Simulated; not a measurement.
# Sb3As: candidate structures, part 2 of 3

Which of 2 starting structures gives the lowest energy for Sb3As? Each is relaxed alike.

DFT PBE, scalar-relativistic, plane waves, PAW. Earlier steps stand in the parts before.

## 5. Stability test: the unmoved cell on a coarse mesh (candidate A)

Input file input.yaml:

```yaml
crystal:
  lattice:
    - [4.6699659305, 0.0, 0.0]
    - [0.0, 4.6699659305, 0.0]
    - [0.0, 0.0, 9.3399318609]
  atoms:
    - { symbol: Sb, position: [0.0, 0.5, 0.25] }
    - { symbol: Sb, position: [0.0, 0.5, 0.75] }
    - { symbol: Sb, position: [0.5, 0.0, 0.25] }
    - { symbol: Sb, position: [0.5, 0.0, 0.75] }
    - { symbol: Sb, position: [0.5, 0.5, 0.5] }
    - { symbol: Sb, position: [0.5, 0.5, 0.0] }
    - { symbol: As, position: [0.0, 0.0, 0.5] }
    - { symbol: As, position: [0.0, 0.0, 0.0] }
basis:
  ecutwfc: 420
kpoints:
  mp_grid: { grid: [6, 6, 4] }
hamiltonian:
  xc: pbe
scf:
  occupations: { method: gaussian, width: 0.1 }
output:
  forces: true
  stress: true
  eigenvalues: true
```

Run with:

```
> dft run input.yaml --threads 1 --pin off --max-ram 2560MiB --backend cpu --events-out ev --progress --plain --runs-dir out
```

Standard output, shortened:

```text
Warning: RAYON_NUM_THREADS=1 ignored (pool sized by the plan → 1); use --threads N
[...]
Pseudopotentials: kind: paw
Pseudopotential: Sb, paw, valence charge 15, recommended cutoff 420 eV (normal), Sb.paw
Pseudopotential: As, paw, valence charge 15, recommended cutoff 420 eV (normal), As.paw
Functional definition: PBE
[...]
Crystal: 8 atoms, lattice volume = 203.691 Å³
[...]
  atom   5  Sb     0.00000000    -0.00000000     0.00000000
  atom   6  Sb     0.00000000    -0.00000000     0.00000000
  atom   7  As     0.00000000    -0.00000000     0.00000000
  atom   8  As    -0.00000000    -0.00000000     0.00000000
[...]
--- Stress (GPa, compression-positive) ---
       -0.218011       0.000000       0.000000
       -0.000000      -0.218011       0.000000
        0.000000       0.000000       0.106113
  P = ⅓ Tr σ = -0.1100 GPa (-1.100 kbar)
--- Band table (eV; the first three rows and the last of 30) ---
[...]
```

Run time: 10 s. Hardware: 1 thread of Intel Xeon 6975P-C (Granite Rapids), shared host; peak memory 0.68 GiB.

The cell is 2 times the relaxed one, so that distortions of longer period can show.

## 6. Rattled and relaxed without symmetry (candidate A)

Atoms are moved at random (σ = 0.15 Å a coordinate) and the cell is strained at random by about 1.5 %.

Input file input.yaml:

```yaml
crystal:
  lattice:
    - [4.670886806, -0.0003554684, 0.0259351646]
    - [-0.0003554684, 4.4880214688, -0.0174186455]
    - [0.0518703291, -0.034837291, 9.139677747]
  atoms:
    - { symbol: Sb, position: [-0.0081744023, 0.4959184566, 0.2388398305] }
    - { symbol: Sb, position: [0.0391238141, 0.5013608521, 0.7868038306] }
    - { symbol: Sb, position: [0.5139434934, 0.0347027872, 0.2463149578] }
    - { symbol: Sb, position: [0.5087987297, -0.0415168131, 0.7602954273] }
    - { symbol: Sb, position: [0.4923307262, 0.5567118616, 0.5017559534] }
    - { symbol: Sb, position: [0.4830576265, 0.4479720246, -0.0039207146] }
    - { symbol: As, position: [-0.0300824907, -0.0032312059, 0.4737041588] }
    - { symbol: As, position: [0.0010025031, 0.0080820368, -0.0037934437] }
basis:
  ecutwfc: 420
kpoints:
  mp_grid: { grid: [6, 6, 4] }
hamiltonian:
  xc: pbe
scf:
  occupations: { method: gaussian, width: 0.1 }
output:
  forces: true
  stress: true
  eigenvalues: true
relax:
  adjacent_minimum: "off"
  f_tol: 0.015
  max_steps: 120
  cell: { stress_tol: 0.15 }
```

Run with:

```
> dft run input.yaml --threads 1 --pin off --max-ram 2560MiB --backend cpu --events-out ev --progress --plain --runs-dir out
```

Standard output:

```text
Warning: RAYON_NUM_THREADS=1 ignored (pool sized by the plan → 1); use --threads N
Engine: dft, x86_64-unknown-linux-gnu
Pseudopotentials: kind: paw
Pseudopotential: Sb, paw, valence charge 15, recommended cutoff 420 eV (normal), Sb.paw
Pseudopotential: As, paw, valence charge 15, recommended cutoff 420 eV (normal), As.paw
Functional definition: PBE
  parameter kappa = 0.804
  parameter beta = 0.06672455060314922
  exchange = pbe_x(kappa = kappa, mu = beta*pi^2/3)
  correlation = pbe_c(beta = beta)
Crystal: 8 atoms, lattice volume = 191.587 Å³
Basis set: ecut = 420 eV, 3749 PW (Γ), exchange–correlation on 64×60×128 points (8 copies of the dense FFT grid, shifted against one another)
Bands: 72, of which v1, the nominal top of the filled ones, is band 60 counted from 1 (59 counted from 0)
Symmetry: 1 space group operations
Space group: P1 (ITA 1), of the structure as read, at distance tolerance 5.8e-5 Å
k-points: 76 of 144 (time reversal used)
Non-local potential: Sb, projectors of the file, l = 0: 2, l = 1: 2, l = 2: 2, l = 3: 2
Non-local potential: As, projectors of the file, l = 0: 2, l = 1: 2, l = 2: 3, l = 3: 1
PAW form: soft (Blöchl's): semilocal exchange-correlation on the pseudo side does not see the compensation charge
PAW one-centre angular grid: Sb, 590 points (default); XC on 64 Gauss nodes
PAW one-centre angular grid: As, 590 points (default); XC on 64 Gauss nodes
Initial density: superposition of atomic densities (neutral atoms: chi_scale 0, normalization atom), corrected by the library's trained network
Initial wavefunctions: pseudopotential atomic-orbital guess
Functional: x = pbe(κ = 0.804, μ = 0.2195149727645171), c = pbe(β = 0.06672455060314922)
SCF iter   1: F=—  HF=-48615.601316 eV  |F-HF|=—  |Δ(HF+E_count)|=         —  Δρ=1.99e-3  dr2=1.67e-2  ethr=1.77e-3  ⟨swp⟩=8.2  Hψ=22113  notcnv=0  defer=2
preconditioner: auto → Kerker (q_TF=auto, 2.524 Å⁻¹)  [metal: Δε(μ)=0.017 eV  Ē_g=8.084 eV  σ=0.100 eV  W_gap=0.09  n_scr=54 (ndim 8)  ℏωp=17.0 eV  f_vac=0.000  D(μ)=6.04/eV (n_scr^D=44)]
SCF iter   2: F=—  HF=-48615.596443 eV  |F-HF|=—  |Δ(HF+E_count)|=   4.87e-3  Δρ=1.27e-3  dr2=7.81e-3  ethr=1.39e-5  ⟨swp⟩=2.0  Hψ=10072  notcnv=0  defer=5
SCF iter   3: F=—  HF=-48615.596105 eV  |F-HF|=—  |Δ(HF+E_count)|=   3.38e-4  Δρ=5.00e-4  dr2=6.66e-4  ethr=6.51e-6  ⟨swp⟩=2.6  Hψ=8029  notcnv=0  defer=5
SCF iter   4: F=—  HF=-48615.595900 eV  |F-HF|=—  |Δ(HF+E_count)|=   2.05e-4  Δρ=2.47e-4  dr2=1.01e-4  ethr=5.55e-7  ⟨swp⟩=2.8  Hψ=8749  notcnv=0  defer=5
SCF iter   5: F=—  HF=-48615.595873 eV  |F-HF|=—  |Δ(HF+E_count)|=   2.70e-5  Δρ=5.08e-5  dr2=8.42e-6  ethr=8.44e-8  ⟨swp⟩=2.0  Hψ=8997  notcnv=0  defer=5
SCF iter   6: F=—  HF=-48615.595887 eV  |F-HF|=—  |Δ(HF+E_count)|=   1.39e-5  Δρ=2.96e-5  dr2=2.85e-6  ethr=7.01e-9  ⟨swp⟩=2.0  Hψ=9373  notcnv=0  defer=5
SCF iter   7: F=—  HF=-48615.595886 eV  |F-HF|=—  |Δ(HF+E_count)|=   1.23e-6  Δρ=1.81e-5  dr2=6.84e-7  ethr=2.38e-9  ⟨swp⟩=2.0  Hψ=9720  notcnv=0  defer=5
SCF iter   8: F=-48615.595886 eV  HF=-48615.595886 eV  |F-HF|=1.14e-8  |Δ(HF+E_count)|=   1.68e-7  Δρ=2.54e-6  dr2=2.26e-8  ethr=8.33e-11  ⟨swp⟩=7.9  Hψ=24939  notcnv=0
SCF 1 converged in 8 iterations: F = -48615.595886 eV  dr2 = 2.26e-8
relax step   1: F+E_penalty+E_count = -48615.59588554 eV  Δ(F+E_penalty+E_count) = +0.000e0 eV  max|allowed force component| = 9.230e-1 eV/Å  Δτ_max = 0.0000 Å  P = +7.266 GPa  Ω = 191.587 Å³  (8 SCF iters, dr2 threshold 1.00e-7 eV, accepted)
Crystal: 8 atoms, lattice volume = 214.942 Å³
Basis set: ecut = 420 eV, 4211 PW (Γ), exchange–correlation on 64×60×128 points (8 copies of the dense FFT grid, shifted against one another)
Initial density: handed on by an earlier stage of this run
Initial wavefunctions: those handed on with the density
iter 1 solved again at ethr=6.84e-5 eV; its pass at ethr=3.10e-3 eV (dr2=8.21e-2 eV) is discarded
SCF iter   1: F=—  HF=-48616.145641 eV  |F-HF|=—  |Δ(HF+E_count)|=         —  Δρ=3.71e-3  dr2=8.09e-2  ethr=6.84e-5  ⟨swp⟩=1.3  Hψ=31513  notcnv=0
preconditioner: auto → Kerker (q_TF=auto, 2.476 Å⁻¹)  [metal: Δε(μ)=0.013 eV  Ē_g=7.425 eV  σ=0.100 eV  W_gap=0.07  n_scr=54 (ndim 8)  ℏωp=16.0 eV  f_vac=0.000  D(μ)=5.85/eV (n_scr^D=38)]
SCF iter   2: F=—  HF=-48616.142571 eV  |F-HF|=—  |Δ(HF+E_count)|=   3.07e-3  Δρ=2.27e-3  dr2=2.79e-2  ethr=6.74e-5  ⟨swp⟩=1.0  Hψ=5472  notcnv=0
SCF iter   3: F=—  HF=-48616.141363 eV  |F-HF|=—  |Δ(HF+E_count)|=   1.21e-3  Δρ=4.91e-4  dr2=1.46e-3  ethr=2.32e-5  ⟨swp⟩=2.0  Hψ=8267  notcnv=0
SCF iter   4: F=—  HF=-48616.140980 eV  |F-HF|=—  |Δ(HF+E_count)|=   3.83e-4  Δρ=2.52e-4  dr2=2.73e-4  ethr=1.21e-6  ⟨swp⟩=2.0  Hψ=10025  notcnv=0
SCF iter   5: F=—  HF=-48616.140975 eV  |F-HF|=—  |Δ(HF+E_count)|=   5.41e-6  Δρ=9.05e-5  dr2=4.39e-5  ethr=2.27e-7  ⟨swp⟩=2.0  Hψ=9770  notcnv=0
SCF iter   6: F=—  HF=-48616.140972 eV  |F-HF|=—  |Δ(HF+E_count)|=   2.30e-6  Δρ=3.94e-5  dr2=7.50e-6  ethr=3.66e-8  ⟨swp⟩=2.0  Hψ=9789  notcnv=0
SCF iter   7: F=—  HF=-48616.140971 eV  |F-HF|=—  |Δ(HF+E_count)|=   1.03e-6  Δρ=1.69e-5  dr2=1.61e-6  ethr=6.25e-9  ⟨swp⟩=2.0  Hψ=9817  notcnv=0
SCF iter   8: F=-48616.140971 eV  HF=-48616.140971 eV  |F-HF|=1.25e-7  |Δ(HF+E_count)|=  2.04e-10  Δρ=5.67e-6  dr2=1.94e-7  ethr=6.67e-10  ⟨swp⟩=5.9  Hψ=22946  notcnv=0
SCF 2 converged in 8 iterations: F = -48616.140971 eV  dr2 = 1.94e-7
relax step   2: F+E_penalty+E_count = -48616.14097115 eV  Δ(F+E_penalty+E_count) = -5.451e-1 eV  max|allowed force component| = 3.095e-1 eV/Å  Δτ_max = 0.1449 Å  P = -1.871 GPa  Ω = 214.942 Å³  energy of the carried Pulay correction = -5.445e-3 eV  (8 SCF iters, dr2 threshold 8.00e-7 eV, accepted)
Step cancelled. What follows is not a result of the run: it is the report of the last solve that finished, which converged after 8 SCF iterations.
Free energy (F): -48616.140971 eV
Harris-Foulkes:  -48616.140971 eV  (|F-HF|=1.25e-7)
Internal energy: -48616.111341 eV  (E = F + TS)
E sigma→0 (E₀):  -48616.126156 eV
Entropy (-TS):   -0.029630 eV (-3.704 meV/atom)
Fermi energy:    10.671199 eV
--- Per-component energies (eV) ---
  E_band       = -1413.713870
  E_kinetic    = 1436.872715
  E_local      = -12264.397201  (includes V_loc(G=0)·N_el)
  E_nonlocal   = 825.116845
  E_hartree    = 5903.562510
  E_xc         = -986.229535
  E_vxc        = -731.741485  (∫ρ·V_xc dr)
  E_paw        = -31113.337289  (= ΣΔE_a)
  E_vpaw       = -2486.695450  (= ΣTr[D̂ρ^β])
  E_aug_tail   = -0.000003  (compensation charges beyond the density's cutoff)
  E_ewald      = -12417.699382
  E_smearing   = -0.029630  (= −TS)
  E_closure    = 0.000000  (closes the sum)
  Σ components = -48616.140971   (vs F -48616.140971, Δ=0.00e0)
--- Forces (eV/Å), atoms counted from 1 ---
  atom   1  Sb    -0.01229076     0.12291941     0.07722506
  atom   2  Sb    -0.04857350    -0.03891815     0.09928988
  atom   3  Sb     0.11568310    -0.08393257     0.17644341
  atom   4  Sb     0.05413599     0.08424528    -0.07297671
  atom   5  Sb     0.04560340     0.16211464     0.10385005
  atom   6  Sb    -0.05200279    -0.12055587    -0.03461996
  atom   7  As    -0.17721612    -0.30949128    -0.25255331
  atom   8  As     0.07465458     0.18361819    -0.09665938
  max |Σ_I F_I| component: 6.10e-6 eV/Å
--- Stress (GPa, compression-positive) ---
       -1.865159       0.223277       0.128105
        0.223277      -2.886699       0.049490
        0.128105       0.049490      -0.967526
  P = ⅓ Tr σ = -1.9065 GPa (-19.065 kbar)
--- Band table (eV; the first three rows and the last of 76) ---
  k-point 0: bands = ["-25.3000", "-25.2995", "-25.2943", "-25.2915", "-25.2898", "-25.2874", "-25.2869", "-25.2857", "-25.2767", "-25.2758", "-18.7563", "-18.7520", "-18.7446", "-18.7412", "-18.7299", "-18.7274", "-18.7209", "-18.7019", "-18.6981", "-18.6935", "-18.6840", "-18.6807", "-18.6796", "-18.6769", "-18.6609", "-18.6566", "-18.6550", "-18.6485", "-18.6459", "-18.6452", "-18.6427", "-18.6321", "-18.6295", "-18.6214", "-18.6158", "-18.5928", "-18.5856", "-18.5690", "-18.5584", "-18.5487", "-2.3302", "-1.1718", "-0.3267", "1.7704", "2.4424", "3.0009", "3.3775", "3.4584", "5.7830", "5.9952", "6.2397", "7.0712", "7.5656", "7.7681", "8.3412", "9.2442", "9.3548", "10.4503", "10.6303", "10.8222", "10.9609", "11.2338", "11.4103", "11.5274", "11.6292", "11.9976", "12.4715", "12.9854", "13.3723", "14.4894", "14.8784", "15.2071"]
  k-point 1: bands = ["-25.3000", "-25.2995", "-25.2943", "-25.2915", "-25.2898", "-25.2874", "-25.2869", "-25.2857", "-25.2767", "-25.2758", "-18.7556", "-18.7508", "-18.7445", "-18.7407", "-18.7297", "-18.7272", "-18.7209", "-18.7031", "-18.6997", "-18.6949", "-18.6866", "-18.6824", "-18.6816", "-18.6766", "-18.6597", "-18.6554", "-18.6535", "-18.6474", "-18.6450", "-18.6433", "-18.6416", "-18.6310", "-18.6293", "-18.6210", "-18.6177", "-18.5929", "-18.5855", "-18.5690", "-18.5590", "-18.5492", "-2.2446", "-1.5042", "0.1549", "1.6142", "2.3963", "2.7600", "3.3190", "3.4792", "5.8718", "6.3226", "6.6089", "6.7113", "7.1771", "8.3167", "8.8844", "9.2824", "9.4829", "9.7278", "10.1088", "10.2797", "10.6606", "11.0423", "11.3337", "11.4824", "11.8713", "12.1658", "12.7305", "13.4114", "13.7697", "14.7268", "14.9875", "15.1192"]
  k-point 2: bands = ["-25.3000", "-25.2995", "-25.2943", "-25.2915", "-25.2898", "-25.2874", "-25.2869", "-25.2857", "-25.2767", "-25.2758", "-18.7550", "-18.7496", "-18.7444", "-18.7401", "-18.7295", "-18.7269", "-18.7208", "-18.7044", "-18.7024", "-18.6962", "-18.6889", "-18.6839", "-18.6822", "-18.6764", "-18.6591", "-18.6551", "-18.6521", "-18.6464", "-18.6443", "-18.6421", "-18.6390", "-18.6302", "-18.6288", "-18.6212", "-18.6192", "-18.5929", "-18.5855", "-18.5691", "-18.5598", "-18.5497", "-2.0744", "-1.8247", "0.8299", "1.1220", "2.3305", "2.6069", "3.3142", "3.4753", "6.0418", "6.3384", "6.5023", "6.8203", "7.8923", "8.0850", "9.0754", "9.3289", "9.5843", "9.6505", "9.7185", "9.9467", "10.3947", "10.4483", "11.3445", "11.5502", "11.6702", "11.9528", "13.7895", "14.0259", "14.2358", "14.4036", "14.4624", "14.7289"]
  k-point 75: bands = ["-25.2999", "-25.2995", "-25.2943", "-25.2913", "-25.2899", "-25.2874", "-25.2869", "-25.2857", "-25.2767", "-25.2757", "-18.7469", "-18.7422", "-18.7359", "-18.7339", "-18.7237", "-18.7216", "-18.7195", "-18.7080", "-18.6929", "-18.6871", "-18.6869", "-18.6818", "-18.6785", "-18.6643", "-18.6600", "-18.6595", "-18.6555", "-18.6529", "-18.6482", "-18.6468", "-18.6406", "-18.6375", "-18.6341", "-18.6273", "-18.6243", "-18.5924", "-18.5821", "-18.5745", "-18.5707", "-18.5606", "-0.0748", "0.0799", "0.8488", "0.9355", "1.1568", "1.3786", "1.4858", "1.7664", "5.8315", "5.9485", "6.0354", "6.1066", "6.2680", "6.3271", "6.5009", "6.5870", "11.0196", "11.4138", "11.6019", "11.7554", "12.0184", "12.2700", "12.3229", "12.3978", "13.3595", "13.5233", "13.7165", "13.8091", "14.3108", "14.3291", "14.4447", "14.6580"]
End of that report.
Error: SIGTERM received: cancelled by the caller after 2 completed ionic steps
```

It took 2 min on 1 thread of Intel Xeon 6975P-C (Granite Rapids), shared host.

Time ran out before the run ended; nothing from it is used below.

## 7. Candidate B: TiAl3 (D0_22) type (I4/mmm, No. 139)

The structure is tetragonal, space group I4/mmm (No. 139). Conventional cell: a = 4.545 Å, b = 4.545 Å, c = 10.152 Å, α = 90.00°, β = 90.00°, γ = 90.00°. Around Sb (site symmetry 4/mmm) lie 4 As at 3.21 Å and 8 Sb at 3.41 Å. Sb (site symmetry -4m2) is surrounded by 8 Sb at 3.21 to 3.41 Å and 4 As at 3.41 Å. Around As (site symmetry 4/mmm) lie 12 Sb at 3.21 to 3.41 Å.

```cif
data_structure
_symmetry_space_group_name_H-M 'P 1'
_symmetry_Int_Tables_number 1
_cell_length_a 6.0077
_cell_length_b 6.0077
_cell_length_c 6.0077
_cell_angle_alpha 135.550
_cell_angle_beta 135.550
_cell_angle_gamma 64.676
_cell_volume 104.84
loop_
_atom_site_label
_atom_site_type_symbol
_atom_site_fract_x
_atom_site_fract_y
_atom_site_fract_z
_atom_site_occupancy
Sb1 Sb 0.50000 0.50000 0.00000 1
Sb2 Sb 0.25000 0.75000 0.50000 1
Sb3 Sb 0.75000 0.25000 0.50000 1
As1 As 0.00000 0.00000 0.00000 1
```

## 8. Probe: one point at the start (candidate B)

Input file input.yaml:

```yaml
crystal:
  lattice:
    - [-2.2723601679, 2.2723601679, 5.075921414]
    - [2.2723601679, -2.2723601679, 5.075921414]
    - [2.2723601679, 2.2723601679, -5.075921414]
  atoms:
    - { symbol: Sb, position: [0.5, 0.5, 0.0] }
    - { symbol: Sb, position: [0.25, 0.75, 0.5] }
    - { symbol: Sb, position: [0.75, 0.25, 0.5] }
    - { symbol: As, position: [0.0, 0.0, 0.0] }
basis:
  ecutwfc: 420
kpoints:
  mp_grid: { grid: [6, 6, 6] }
hamiltonian:
  xc: pbe
scf:
  occupations: { method: gaussian, width: 0.1 }
  lower_state_search: "off"
output:
  forces: true
  stress: true
  eigenvalues: true
```

Run with:

```
> dft run input.yaml --threads 1 --pin off --max-ram 2560MiB --backend cpu --events-out ev --progress --plain --runs-dir out
```

Standard output, shortened:

```text
[...]
SCF converged after 7 iterations
Free energy (F): -24308.095530 eV
[...]
E sigma→0 (E₀):  -24308.088399 eV
Entropy (-TS):   -0.014263 eV (-3.566 meV/atom)
Fermi energy:    11.040597 eV
[...]
--- Forces (eV/Å), atoms counted from 1 ---
  atom   1  Sb     0.00000000    -0.00000000    -0.00000000
  atom   2  Sb     0.00000000    -0.00000000     0.00000000
  atom   3  Sb     0.00000000     0.00000000     0.00000000
  atom   4  As    -0.00000000     0.00000000     0.00000000
[...]
--- Stress (GPa, compression-positive) ---
       -3.457259       0.000000       0.000000
        0.000000      -3.457259       0.000000
        0.000000       0.000000       1.192346
  P = ⅓ Tr σ = -1.9074 GPa (-19.074 kbar)
--- Band table (eV; the first three rows and the last of 30) ---
[...]
```

It took 3.5 s on 1 thread of Intel Xeon 6975P-C (Granite Rapids), shared host; peak memory 0.5 GiB.

From the probe: pressure -1.9 GPa, largest force 0.00 eV/Å, gap on this mesh none (metal). The gap decides the next run's mesh: 14×14×14 points.

[end of part 2 of 3]
